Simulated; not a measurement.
# YVO4 (scheelite): the structure under pressure, part 2 of 4

Aim: for YVO4 (scheelite), follow the structure under pressure.

DFT PBE, scalar-relativistic, plane waves, PAW.

## 3. Cell and atoms relaxed at 4 GPa

It takes the final geometry of step 2.

File input.yaml:

```yaml
crystal:
  lattice:
    - [-2.5310881102, 2.5310881102, 5.6545844148]
    - [2.5310881102, -2.5310881102, 5.6545844148]
    - [2.5310881102, 2.5310881102, -5.6545844148]
  atoms:
    - { symbol: "Y", position: [0.875, 0.625, 0.25] }
    - { symbol: "Y", position: [0.125, 0.375, 0.75] }
    - { symbol: V, position: [0.375, 0.125, 0.25] }
    - { symbol: V, position: [0.625, 0.875, 0.75] }
    - { symbol: O, position: [0.15110527, 0.2994704893, 0.3605298203] }
    - { symbol: O, position: [0.84889473, 0.7005295107, 0.6394701797] }
    - { symbol: O, position: [0.7994704893, 0.938940669, 0.1483652193] }
    - { symbol: O, position: [0.2005295107, 0.061059331, 0.8516347807] }
    - { symbol: O, position: [0.438940669, 0.7905754497, 0.1394701797] }
    - { symbol: O, position: [0.561059331, 0.2094245503, 0.8605298203] }
    - { symbol: O, position: [0.2905754497, 0.65110527, 0.3516347807] }
    - { symbol: O, position: [0.7094245503, 0.34889473, 0.6483652193] }
scf:
  occupations: { method: fixed }
output:
  forces: true
  stress: true
  eigenvalues: true
hamiltonian:
  xc: pbe
basis:
  ecutwfc: 520
kpoints:
  mp_grid: { grid: [5, 5, 5] }
relax:
  f_tol: 0.003
  max_steps: 60
  cell: { stress_tol: 0.02, p_target: 4 }
```

Started as:

```sh
dft run input.yaml --threads 4 --pin off --max-ram 10240MiB --backend cpu --events-out ev --progress --plain --runs-dir out
```

The log of the run:

```text
Warning: RAYON_NUM_THREADS=4 ignored (pool sized by the plan → 4); use --threads N
Engine: dft, aarch64-unknown-linux-gnu
Pseudopotentials: kind: paw
Pseudopotential: Y, paw, valence charge 11, recommended cutoff 420 eV (normal), Y.paw
Pseudopotential: V, paw, valence charge 13, recommended cutoff 420 eV (normal), V.paw
Pseudopotential: O, paw, valence charge 6, recommended cutoff 420 eV (normal), O.paw
Functional definition: PBE
  parameter kappa = 0.804
  parameter beta = 0.06672455060314922
  exchange = pbe_x(kappa = kappa, mu = beta*pi^2/3)
  correlation = pbe_c(beta = beta)
Crystal: 12 atoms, lattice volume = 144.902 Å³
Basis set: ecut = 520 eV, 3885 PW (Γ), exchange–correlation on 100×100×100 points (8 copies of the dense FFT grid, shifted against one another)
Bands: 60, of which v1, the nominal top of the filled ones, is band 48 counted from 1 (47 counted from 0)
Symmetry: 8 space group operations
Space group: I41/a (ITA 88), of the structure as read, at distance tolerance 5.3e-5 Å
k-points: 21 of 125
Non-local potential: Y, projectors of the file, l = 0: 3, l = 1: 2, l = 2: 2, l = 3: 1
Non-local potential: V, projectors of the file, l = 0: 3, l = 1: 2, l = 2: 3, l = 3: 1
Non-local potential: O, projectors of the file, l = 0: 2, l = 1: 2, l = 2: 1
PAW form: soft (Blöchl's): semilocal exchange-correlation on the pseudo side does not see the compensation charge
PAW one-centre angular grid: Y, 590 points (default); XC on 64 Gauss nodes
PAW one-centre angular grid: V, 590 points (default); XC on 64 Gauss nodes
PAW one-centre angular grid: O, 110 points (default); XC on 64 Gauss nodes
Initial density: superposition of atomic densities (neutral atoms: chi_scale 0, normalization atom), corrected by the library's trained network
Initial wavefunctions: pseudopotential atomic-orbital guess
Functional: x = pbe(κ = 0.804, μ = 0.2195149727645171), c = pbe(β = 0.06672455060314922)
SCF iter   1: F=—  HF=-18077.946239 eV  |F-HF|=—  |Δ(HF+E_count)|=         —  Δρ=3.21e-3  dr2=1.05e-2  ethr=1.77e-3  ⟨swp⟩=3.0  Hψ=3696  notcnv=0  defer=168
preconditioner: auto → Resta (q_TF=auto, 2.547 Å⁻¹)  ε∞=5.6  [insulator: Δε(μ)=2.780 eV  Ē_g=12.549 eV  n_scr=36 (ndim 8)  ℏωp=26.9 eV  f_vac=0.020  ε∞_Penn≈5.6]
SCF iter   2: F=—  HF=-18077.949996 eV  |F-HF|=—  |Δ(HF+E_count)|=   3.76e-3  Δρ=3.09e-3  dr2=1.44e-2  ethr=1.09e-5  ⟨swp⟩=3.0  Hψ=2454  notcnv=0  defer=210
SCF iter   3: F=—  HF=-18077.948671 eV  |F-HF|=—  |Δ(HF+E_count)|=   1.33e-3  Δρ=8.79e-4  dr2=2.84e-4  ethr=1.09e-5  ⟨swp⟩=2.0  Hψ=1648  notcnv=0  defer=210
SCF iter   4: F=—  HF=-18077.949182 eV  |F-HF|=—  |Δ(HF+E_count)|=   5.11e-4  Δρ=1.59e-4  dr2=2.03e-5  ethr=2.96e-7  ⟨swp⟩=2.0  Hψ=1940  notcnv=0  defer=175
SCF iter   5: F=—  HF=-18077.949177 eV  |F-HF|=—  |Δ(HF+E_count)|=   4.65e-6  Δρ=4.46e-5  dr2=1.49e-6  ethr=2.12e-8  ⟨swp⟩=2.0  Hψ=1751  notcnv=0  defer=156
SCF iter   6: F=-18077.949178 eV  HF=-18077.949178 eV  |F-HF|=3.29e-8  |Δ(HF+E_count)|=   1.30e-6  Δρ=9.00e-6  dr2=7.00e-8  ethr=1.04e-10  ⟨swp⟩=10.0  Hψ=6324  notcnv=0
SCF 1 converged in 6 iterations: F = -18077.949178 eV  dr2 = 7.00e-8
relax step   1: F+E_penalty+E_count = -18077.94917819 eV  Δ(F+E_penalty+E_count) = +0.000e0 eV  max|allowed force component| = 2.004e-4 eV/Å  Δτ_max = 0.0000 Å  P = -0.008 GPa  Ω = 144.902 Å³  (6 SCF iters, dr2 threshold 1.00e-7 eV, accepted)
Crystal: 12 atoms, lattice volume = 139.192 Å³
Basis set: ecut = 520 eV, 3741 PW (Γ), exchange–correlation on 100×100×100 points (8 copies of the dense FFT grid, shifted against one another)
Initial density: handed on by an earlier stage of this run
Initial wavefunctions: those handed on with the density
iter 1 solved again at ethr=1.39e-4 eV; its pass at ethr=3.10e-3 eV (dr2=1.33e-1 eV) is discarded
SCF iter   1: F=—  HF=-18077.859028 eV  |F-HF|=—  |Δ(HF+E_count)|=         —  Δρ=8.07e-3  dr2=1.32e-1  ethr=1.39e-4  ⟨swp⟩=1.0  Hψ=4764  notcnv=0  defer=156
preconditioner: auto → Resta (q_TF=auto, 2.564 Å⁻¹)  ε∞=5.7  [insulator: Δε(μ)=2.830 eV  Ē_g=12.668 eV  n_scr=36 (ndim 8)  ℏωp=27.4 eV  f_vac=0.013  ε∞_Penn≈5.7]
SCF iter   2: F=—  HF=-18077.856288 eV  |F-HF|=—  |Δ(HF+E_count)|=   2.74e-3  Δρ=9.21e-3  dr2=1.24e-1  ethr=1.38e-4  ⟨swp⟩=2.4  Hψ=1685  notcnv=0  defer=198
SCF iter   3: F=—  HF=-18077.841096 eV  |F-HF|=—  |Δ(HF+E_count)|=   1.52e-2  Δρ=1.81e-3  dr2=7.46e-3  ethr=1.29e-4  ⟨swp⟩=2.0  Hψ=1652  notcnv=0  defer=204
SCF iter   4: F=—  HF=-18077.839183 eV  |F-HF|=—  |Δ(HF+E_count)|=   1.91e-3  Δρ=5.38e-4  dr2=5.08e-4  ethr=7.77e-6  ⟨swp⟩=2.8  Hψ=1963  notcnv=0  defer=210
SCF iter   5: F=—  HF=-18077.839237 eV  |F-HF|=—  |Δ(HF+E_count)|=   5.48e-5  Δρ=1.83e-4  dr2=3.46e-5  ethr=5.29e-7  ⟨swp⟩=2.3  Hψ=1947  notcnv=0  defer=210
SCF iter   6: F=—  HF=-18077.839263 eV  |F-HF|=—  |Δ(HF+E_count)|=   2.51e-5  Δρ=1.18e-4  dr2=2.07e-5  ethr=3.60e-8  ⟨swp⟩=2.0  Hψ=1571  notcnv=0  defer=209
SCF iter   7: F=—  HF=-18077.839266 eV  |F-HF|=—  |Δ(HF+E_count)|=   3.20e-6  Δρ=3.19e-5  dr2=1.57e-6  ethr=2.16e-8  ⟨swp⟩=2.0  Hψ=1548  notcnv=0  defer=207
SCF iter   8: F=-18077.839266 eV  HF=-18077.839266 eV  |F-HF|=2.03e-7  |Δ(HF+E_count)|=   1.23e-7  Δρ=1.23e-5  dr2=2.61e-7  ethr=1.25e-9  ⟨swp⟩=9.0  Hψ=5522  notcnv=0
SCF 2 converged in 8 iterations: F = -18077.839266 eV  dr2 = 2.61e-7
relax step   2: F+E_penalty+E_count = -18077.83926565 eV  Δ(F+E_penalty+E_count) = +1.099e-1 eV  max|allowed force component| = 1.798e-1 eV/Å  Δτ_max = 0.0206 Å  P = +5.673 GPa  Ω = 139.192 Å³  energy of the carried Pulay correction = +8.798e-4 eV  (8 SCF iters, dr2 threshold 1.20e-6 eV, accepted)
Crystal: 12 atoms, lattice volume = 141.096 Å³
Basis set: ecut = 520 eV, 3837 PW (Γ), exchange–correlation on 100×100×100 points (8 copies of the dense FFT grid, shifted against one another)
iter 1 solved again at ethr=1.82e-5 eV; its pass at ethr=3.10e-3 eV (dr2=1.74e-2 eV) is discarded
SCF iter   1: F=—  HF=-18077.906202 eV  |F-HF|=—  |Δ(HF+E_count)|=         —  Δρ=2.76e-3  dr2=1.70e-2  ethr=1.82e-5  ⟨swp⟩=1.0  Hψ=4603  notcnv=0  defer=173
preconditioner: auto → Resta (q_TF=auto, 2.559 Å⁻¹)  ε∞=5.7  [insulator: Δε(μ)=2.721 eV  Ē_g=12.568 eV  n_scr=36 (ndim 8)  ℏωp=27.3 eV  f_vac=0.020  ε∞_Penn≈5.7]
SCF iter   2: F=—  HF=-18077.905704 eV  |F-HF|=—  |Δ(HF+E_count)|=   4.98e-4  Δρ=3.11e-3  dr2=1.40e-2  ethr=1.78e-5  ⟨swp⟩=2.7  Hψ=1667  notcnv=0  defer=210
SCF iter   3: F=—  HF=-18077.903927 eV  |F-HF|=—  |Δ(HF+E_count)|=   1.78e-3  Δρ=7.12e-4  dr2=1.24e-3  ethr=1.46e-5  ⟨swp⟩=2.0  Hψ=1643  notcnv=0  defer=210
SCF iter   4: F=—  HF=-18077.903619 eV  |F-HF|=—  |Δ(HF+E_count)|=   3.08e-4  Δρ=1.45e-4  dr2=3.78e-5  ethr=1.29e-6  ⟨swp⟩=2.0  Hψ=1916  notcnv=0  defer=210
SCF iter   5: F=—  HF=-18077.903626 eV  |F-HF|=—  |Δ(HF+E_count)|=   7.09e-6  Δρ=4.30e-5  dr2=2.77e-6  ethr=3.94e-8  ⟨swp⟩=2.0  Hψ=1659  notcnv=0  defer=163
SCF iter   6: F=-18077.903628 eV  HF=-18077.903628 eV  |F-HF|=7.86e-8  |Δ(HF+E_count)|=   1.72e-6  Δρ=1.90e-5  dr2=5.08e-7  ethr=1.25e-9  ⟨swp⟩=10.5  Hψ=6398  notcnv=0
SCF 3 converged in 6 iterations: F = -18077.903628 eV  dr2 = 5.08e-7
relax step   3: F+E_penalty+E_count = -18077.90362788 eV  Δ(F+E_penalty+E_count) = -6.436e-2 eV  max|allowed force component| = 1.884e-2 eV/Å  Δτ_max = 0.0124 Å  P = +3.855 GPa  Ω = 141.096 Å³  energy of the carried Pulay correction = +5.782e-4 eV  (6 SCF iters, dr2 threshold 1.20e-6 eV, accepted)
[... 11 lines left out ...]
relax step   4: F+E_penalty+E_count = -18077.90414191 eV  Δ(F+E_penalty+E_count) = -5.140e-4 eV  max|allowed force component| = 1.056e-2 eV/Å  Δτ_max = 0.0059 Å  P = +3.909 GPa  Ω = 141.092 Å³  energy of the carried Pulay correction = +5.808e-4 eV  (6 SCF iters, dr2 threshold 1.22e-7 eV, accepted)
[... 10 lines left out ...]
relax step   5: F+E_penalty+E_count = -18077.90154928 eV  Δ(F+E_penalty+E_count) = +2.593e-3 eV  max|allowed force component| = 2.461e-2 eV/Å  Δτ_max = 0.0016 Å  P = +4.147 GPa  Ω = 140.990 Å³  energy of the carried Pulay correction = +5.965e-4 eV  (6 SCF iters, dr2 threshold 3.68e-8 eV, rejected (line search))
[... 12 lines left out ...]
relax step   6: F+E_penalty+E_count = -18077.90320629 eV  Δ(F+E_penalty+E_count) = +9.356e-4 eV  max|allowed force component| = 2.050e-3 eV/Å  Δτ_max = 0.0005 Å  P = +3.984 GPa  Ω = 141.053 Å³  energy of the carried Pulay correction = +5.868e-4 eV  (8 SCF iters, accepted)
[... 9 lines left out ...]
relax step   7: F+E_penalty+E_count = -18077.90277382 eV  Δ(F+E_penalty+E_count) = +4.325e-4 eV  max|allowed force component| = 5.726e-4 eV/Å  Δτ_max = 0.0007 Å  P = +3.998 GPa  Ω = 141.035 Å³  energy of the carried Pulay correction = +5.892e-4 eV  (5 SCF iters, dr2 threshold 4.68e-9 eV, accepted)
Initial wavefunctions: pseudopotential atomic-orbital guess (no wavefunctions were taken with the density)
iter 1 solved again at ethr=5.83e-8 eV; its pass at ethr=3.10e-3 eV (dr2=5.60e-5 eV) is discarded
SCF iter   1: F=—  HF=-18077.902138 eV  |F-HF|=—  |Δ(HF+E_count)|=         —  Δρ=3.60e-5  dr2=1.87e-7  ethr=5.83e-8  ⟨swp⟩=4.0  Hψ=6992  notcnv=0  defer=210
preconditioner: auto → Resta (q_TF=auto, 2.559 Å⁻¹)  ε∞=5.7  [insulator: Δε(μ)=2.761 eV  Ē_g=12.605 eV  n_scr=36 (ndim 8)  ℏωp=27.3 eV  f_vac=0.019  ε∞_Penn≈5.7]
SCF iter   2: F=—  HF=-18077.902130 eV  |F-HF|=—  |Δ(HF+E_count)|=   7.15e-6  Δρ=1.98e-5  dr2=1.01e-7  ethr=1.95e-10  ⟨swp⟩=2.1  Hψ=2110  notcnv=0  defer=164
SCF iter   3: F=—  HF=-18077.902131 eV  |F-HF|=—  |Δ(HF+E_count)|=   1.82e-7  Δρ=1.49e-5  dr2=3.72e-7  ethr=1.06e-10  ⟨swp⟩=2.0  Hψ=2024  notcnv=0  defer=164  recentre
SCF iter   4: F=—  HF=-18077.902131 eV  |F-HF|=—  |Δ(HF+E_count)|=   4.59e-8  Δρ=1.71e-6  dr2=1.64e-9  ethr=1.06e-10  ⟨swp⟩=2.0  Hψ=1999  notcnv=0  defer=164
SCF iter   5: F=—  HF=-18077.902131 eV  |F-HF|=—  |Δ(HF+E_count)|=  6.88e-10  Δρ=5.32e-7  dr2=4.96e-10  ethr=1.71e-12  ⟨swp⟩=2.0  Hψ=1562  notcnv=0  defer=164
SCF iter   6: F=—  HF=-18077.902131 eV  |F-HF|=—  |Δ(HF+E_count)|=  9.09e-11  Δρ=1.49e-7  dr2=3.72e-11  ethr=1.00e-12  ⟨swp⟩=1.1  Hψ=1104  notcnv=0  defer=164
SCF iter   7: F=-18077.902131 eV  HF=-18077.902131 eV  |F-HF|=7.28e-12  |Δ(HF+E_count)|=  7.28e-12  Δρ=2.48e-8  dr2=1.10e-12  ethr=1.00e-12  ⟨swp⟩=12.3  Hψ=6626  notcnv=0
SCF 8 converged in 7 iterations: F = -18077.902131 eV  dr2 = 1.10e-12
relax step   8: F+E_penalty+E_count = -18077.90213062 eV  Δ(F+E_penalty+E_count) = +6.432e-4 eV  max|allowed force component| = 4.270e-4 eV/Å  Δτ_max = 0.0000 Å  P = +4.004 GPa  Ω = 141.035 Å³  stress off target by 3.90e-3 GPa  SCF on the basis re-selected at this cell (its energy is not comparable with the rows above)  (7 SCF iters)
basis re-selected at this cell: Δ(F+E_penalty+E_count) = +6.432e-4 eV, ΔP = +0.006 GPa vs the last step (what re-selecting the basis moved, of the pressure what is left beyond the Pulay correction that the steps carried, after the strain that the cell walked since its last selection, with what the two solves' SCF thresholds leave and, on support functions, any second-order correction that the steps lacked; it is no measure of the basis error at this ecutwfc). This SCF's stress stands 3.90e-3 GPa from its target on what of the cell is left free (relax.cell.stress_tol is 2.00e-2 GPa) and its largest allowed force component is 4.27e-4 eV/Å (relax.f_tol is 3.00e-3 eV/Å): within both
SCF converged after 7 iterations
Free energy (F): -18077.902131 eV
Harris-Foulkes:  -18077.902131 eV  (|F-HF|=7.28e-12)
Internal energy: -18077.902131 eV  (E = F + TS)
E sigma→0 (E₀):  -18077.902131 eV
Fermi energy:    8.432823 eV
--- Per-component energies (eV) ---
  E_band       = -676.992231
  E_kinetic    = 2687.424737
  E_local      = -6302.568572  (includes V_loc(G=0)·N_el)
  E_nonlocal   = 381.058250
  E_hartree    = 2410.912100
  E_xc         = -1201.973786
  E_vxc        = -1487.270019  (∫ρ·V_xc dr)
  E_paw        = -9134.392569  (= ΣΔE_a)
  E_vpaw       = -777.467448  (= ΣTr[D̂ρ^β])
  E_aug_tail   = 0.006655  (compensation charges beyond the density's cutoff)
  E_ewald      = -6918.368945
  E_smearing   = -0.000000  (= −TS)
  E_closure    = -0.000000  (closes the sum)
  Σ components = -18077.902131   (vs F -18077.902131, Δ=0.00e0)
--- Forces (eV/Å), atoms counted from 1 ---
  atom   1  Y      0.00000000     0.00000000    -0.00000000
  atom   2  Y      0.00000000     0.00000000     0.00000000
  atom   3  V      0.00000000     0.00000000    -0.00000000
  atom   4  V     -0.00000000     0.00000000     0.00000000
  atom   5  O     -0.00008097    -0.00007149     0.00042701
  atom   6  O      0.00008097     0.00007149    -0.00042701
  atom   7  O      0.00007149    -0.00008097     0.00042701
  atom   8  O     -0.00007149     0.00008097    -0.00042701
  atom   9  O      0.00008097     0.00007149     0.00042701
  atom  10  O     -0.00008097    -0.00007149    -0.00042701
  atom  11  O     -0.00007149     0.00008097     0.00042701
  atom  12  O      0.00007149    -0.00008097    -0.00042701
  max |Σ_I F_I| component: 3.90e-18 eV/Å
--- Stress (GPa, compression-positive) ---
        4.003900      -0.000000      -0.000000
        0.000000       4.003900       0.000000
       -0.000000       0.000000       4.003606
  P = ⅓ Tr σ = 4.0038 GPa (40.038 kbar)
--- Band table (eV; the first three rows and the last of 21) ---
  k-point 0: bands = ["-55.5488", "-55.5476", "-31.6368", "-31.6019", "-29.4767", "-29.4767", "-29.4748", "-29.4733", "-29.4733", "-29.4586", "-12.1977", "-11.9040", "-11.9040", "-11.8652", "-11.8652", "-11.5880", "-8.9139", "-7.7630", "-7.7176", "-7.4983", "-7.4983", "-7.4296", "-7.3303", "-7.3303", "4.2177", "4.2452", "4.3626", "4.3956", "4.3956", "4.5709", "4.7984", "5.5384", "5.6953", "5.8153", "5.8153", "5.9502", "6.1818", "6.1986", "6.1986", "6.7158", "6.8134", "6.8134", "7.1863", "7.1863", "7.5230", "8.0402", "8.4328", "8.4328", "11.1936", "11.4925", "11.7240", "11.7679", "12.6358", "12.6358", "13.2585", "13.2585", "13.6830", "13.7900", "14.7567", "15.0264"]
  k-point 1: bands = ["-55.5487", "-55.5477", "-31.6336", "-31.6052", "-29.4772", "-29.4769", "-29.4764", "-29.4733", "-29.4701", "-29.4594", "-12.1971", "-11.9709", "-11.9137", "-11.9088", "-11.8136", "-11.5796", "-8.6063", "-7.8723", "-7.6935", "-7.6158", "-7.6011", "-7.4272", "-7.3248", "-7.3054", "4.0691", "4.2625", "4.4402", "4.5618", "4.5903", "4.9100", "5.1018", "5.1181", "5.4547", "5.5189", "5.8393", "5.8797", "5.9365", "6.2626", "6.3206", "6.7215", "6.9486", "6.9586", "7.1408", "7.3647", "7.7968", "7.8601", "8.1043", "8.2780", "11.3290", "11.6423", "11.6883", "11.9587", "12.6484", "12.6489", "12.9642", "13.0814", "13.6491", "13.7702", "14.9155", "15.0231"]
  k-point 2: bands = ["-55.5484", "-55.5480", "-31.6246", "-31.6136", "-29.4782", "-29.4781", "-29.4759", "-29.4745", "-29.4657", "-29.4619", "-12.1678", "-12.0865", "-11.9267", "-11.9148", "-11.7030", "-11.6089", "-8.1093", "-8.0861", "-7.9771", "-7.6492", "-7.6270", "-7.5148", "-7.2782", "-7.2299", "4.2680", "4.4095", "4.5145", "4.6556", "4.7371", "4.9155", "4.9407", "5.1840", "5.4112", "5.5315", "5.7060", "6.0227", "6.0790", "6.1158", "6.2855", "6.7645", "6.9226", "7.0269", "7.2476", "7.3166", "7.6574", "7.8211", "8.0373", "8.0410", "11.3452", "11.4270", "11.9291", "12.0550", "12.4149", "12.7105", "12.9166", "13.0052", "13.5474", "13.6148", "14.8836", "14.9249"]
  k-point 20: bands = ["-55.5483", "-55.5481", "-31.6213", "-31.6178", "-29.4793", "-29.4793", "-29.4719", "-29.4707", "-29.4669", "-29.4649", "-12.1404", "-12.0713", "-11.9512", "-11.9056", "-11.6849", "-11.6502", "-8.1252", "-8.0867", "-7.7397", "-7.7316", "-7.6108", "-7.5973", "-7.3323", "-7.2286", "3.9841", "4.0436", "4.5075", "4.5768", "4.8910", "4.9130", "5.0828", "5.1602", "5.4330", "5.5993", "5.7298", "5.8255", "5.9373", "6.1041", "6.3700", "6.5197", "6.6819", "6.7500", "7.4327", "7.7989", "7.8672", "8.0485", "8.1691", "8.2953", "11.3259", "11.4020", "11.6013", "11.6769", "12.5203", "12.7531", "13.1911", "13.3082", "13.6440", "13.7507", "14.8958", "14.9584"]
--- Relaxed structure (7 steps of the walk, 6 accepted, 1 SCFs on fresh bases) ---
  F+E_penalty+E_count = -18077.90213062 eV   max|allowed force component| = 4.270e-4 eV/Å   (the final SCF, on the basis selected at the relaxed cell)
  cell:  # Å, volume = 141.0349 Å³
    - [-2.511624200620193, 2.511624200620193, 5.589298172848584]
    - [2.511624200620193, -2.511624200620193, 5.589298172848584]
    - [2.511624200620193, 2.511624200620193, -5.589298172848584]
  atoms:
    - { symbol: Y, position: [0.8750000000000002, 0.6250000000000002, 0.25] }
    - { symbol: Y, position: [0.12499999999999994, 0.37499999999999994, 0.75] }
    - { symbol: V, position: [0.375, 0.12500000000000003, 0.25] }
    - { symbol: V, position: [0.625, 0.875, 0.75] }
    - { symbol: O, position: [0.14832758832452445, 0.29854744818232426, 0.3587237662010052] }
    - { symbol: O, position: [0.8516724116754759, 0.701452551817676, 0.6412762337989949] }
    - { symbol: O, position: [0.7985474481823245, 0.9398236819813194, 0.15021985985779987] }
    - { symbol: O, position: [0.2014525518176758, 0.0601763180186809, 0.8497801401422003] }
    - { symbol: O, position: [0.4398236819813191, 0.7896038221235193, 0.14127623379899484] }
    - { symbol: O, position: [0.560176318018681, 0.2103961778764808, 0.8587237662010052] }
    - { symbol: O, position: [0.28960382212351926, 0.6483275883245244, 0.3497801401422001] }
    - { symbol: O, position: [0.7103961778764809, 0.3516724116754757, 0.6502198598578] }
```

It took 37 s on 4 threads of Arm Neoverse V1, shared host; peak memory 0.77 GiB.

The steps of the relaxation:

```csv
step,E - E(step 1) (eV/cell),largest force component (eV/Å),pressure (GPa),volume (Å³)
1,0.0000,0.0002,-0.01,144.90
2,0.1099,0.1798,5.67,139.19
3,0.0455,0.0188,3.85,141.10
4,0.0450,0.0106,3.91,141.09
5,0.0476,0.0246,4.15,140.99
6,0.0460,0.0021,3.98,141.05
7,0.0464,0.0006,4.00,141.03
8,0.0470,0.0004,4.00,141.03
```

Step 1 is the start. Step 8 repeats the geometry before it on a plane-wave basis chosen anew for that cell, so its energy need not be comparable with the rows above. Step 5 was tried and not accepted.

Lengths and angles in the start's conventional setting:

«Before» is this run's own start.

|  | before | after | change |
| --- | --- | --- | --- |
| a (Å) | 5.062 | 5.023 | -0.8 % |
| b (Å) | 5.062 | 5.023 | -0.8 % |
| c (Å) | 11.309 | 11.179 | -1.2 % |
| volume (Å³/atom) | 12.08 | 11.75 | -2.7 % |
| shortest distance (Å) | 1.734 | 1.729 | -0.3 % |
| space group (0.01 Å) | I4_1/a | I4_1/a | same |

The run keeps the 8 symmetry operations of the start, so it could not have lowered the symmetry.

[end of part 2 of 4]
